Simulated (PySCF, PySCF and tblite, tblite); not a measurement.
# C2H8O2SeSi2: conformers and averaged spectra

Which conformers does C2H8O2SeSi2 (`CC(=O)O[SiH2][SiH2][SeH]`) populate, and what do their averaged NMR parameters look like?

Programs: PySCF 2.14.0 with density-fitted response routines of our own, and tblite 0.8.0. All values are computed, except where a source is named. Atoms count from 0 throughout.

## Step 1: The molecule as given

15 atoms, charge 0, multiplicity 1; geometry from: UFF geometry.

Bonds of the start (Å): C0–C1 1.48, C0–H7 1.11, C0–H8 1.11, C0–H9 1.12, C1–O2 1.26, C1–O3 1.40, O3–Si4 1.75, Se6–H14 1.54, Si4–H10 1.46, Si4–H11 1.47, Si4–Si5 2.24, Si5–H12 1.48, Si5–H13 1.47, Si5–Se6 2.28.

[end of part 1 of 4]
